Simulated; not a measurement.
## C2H7BPSi, SMILES [CH]=CBP[SiH3]: a ladder of methods at one geometry, step by step

Program: the DFT code, driven from Python.

Contents of `c2h7bpsi.xyz`:
```text
12

C    -2.40020    1.50050    0.39340
C    -1.37420    0.72760    0.73940
B    -1.01690   -0.53160   -0.11490
P     0.47020   -1.65400    0.38970
Si    1.99420   -0.26280   -0.39810
H    -2.65200    2.37680    0.98170
H    -0.78020    0.97080    1.61460
H    -1.65980   -0.80930   -1.06730
H     0.42110   -2.45530   -0.82090
H     2.06110    0.92630    0.46430
H     3.30330   -0.93180   -0.41690
H     1.63340    0.14270   -1.76500
```

Interactive session:
```pycon
>>> from pathlib import Path
>>> import dft
>>> import numpy as np
>>> BASIS = 'def2-SVP'
>>> c2h7bpsi = dft.Crystal.molecule_from_extxyz('c2h7bpsi.xyz')
>>> setup = (
...     c2h7bpsi.calculation()
...     .basis(gaussian=BASIS)
...     .spin('collinear', total=1)
...     .accuracy('medium')
... )
>>> print('functional    E (Ha)        dipole (D)   HOMO (eV)  LUMO (eV)')
functional    E (Ha)        dipole (D)   HOMO (eV)  LUMO (eV)
>>> for name in ['b3lyp', 'lc_wpbe', 'lda', 'pbe0', 'blyp', 'hse06']:
...     summary = setup.functional(name).forces().orbitals().run(threads=1, runs_dir='runs').report
...     lines = Path(summary['orbitals_path']).read_text().splitlines()
...     field_of = lambda key: [line.split('=')[1].strip() for line in lines if line.startswith(key)]
...     orbitals = [(27.211386 * float(e), s, float(n)) for e, s, n in zip(field_of('Ene='), field_of('Spin='), field_of('Occup='))]
...     homo = max(e for e, _, n in orbitals if n > 0.5)
...     lumo = min(e for e, _, n in orbitals if n < 0.5)
...     dipole = 4.803205 * np.linalg.norm(summary['charge_distribution']['dipole_moment_e_ang'])
...     print(f'{name:10s} {summary["free_energy_ev"] / 27.211386246:14.6f} {dipole:9.3f} {homo:11.3f} {lumo:10.3f}')
...
b3lyp         -735.768954     1.192      -7.031     -2.979
lc_wpbe       -735.442189     1.316      -9.843     -0.126
lda           -732.230276     1.163      -6.014     -4.208
pbe0          -735.336356     1.246      -7.288     -2.482
blyp          -735.647306     1.128      -5.895     -3.768
hse06         -735.315917     1.241      -6.895     -2.875
```

These settings explore the input space; basis and method may be short of convergence. The geometry is a force-field or estimated start, not a minimum of this method, and the basis set is short of its limit. A lower total doesn't mark the better method: functionals have no common bound, and MP2 and coupled cluster aren't variational. The run takes the species as open-shell (spin multiplicity 2), which needn't be its ground state. b3lyp holds the VWN-RPA fit, as in Gaussian; the form of ORCA and Turbomole is b3lyp5. Levels such as HOMO and LUMO are orbital energies: with these approximate functionals they aren't the ionisation energy and electron affinity, and their gap isn't the fundamental gap. hse06 follows the composition of plane-wave codes, whose totals differ by tens of mHa, up to about 0.1 Ha, from the form usual in Gaussian-basis programs (wpbeh). It ran for 56 s on 1 thread of Arm Neoverse V1 (shared host), peak memory 0.42 GiB.
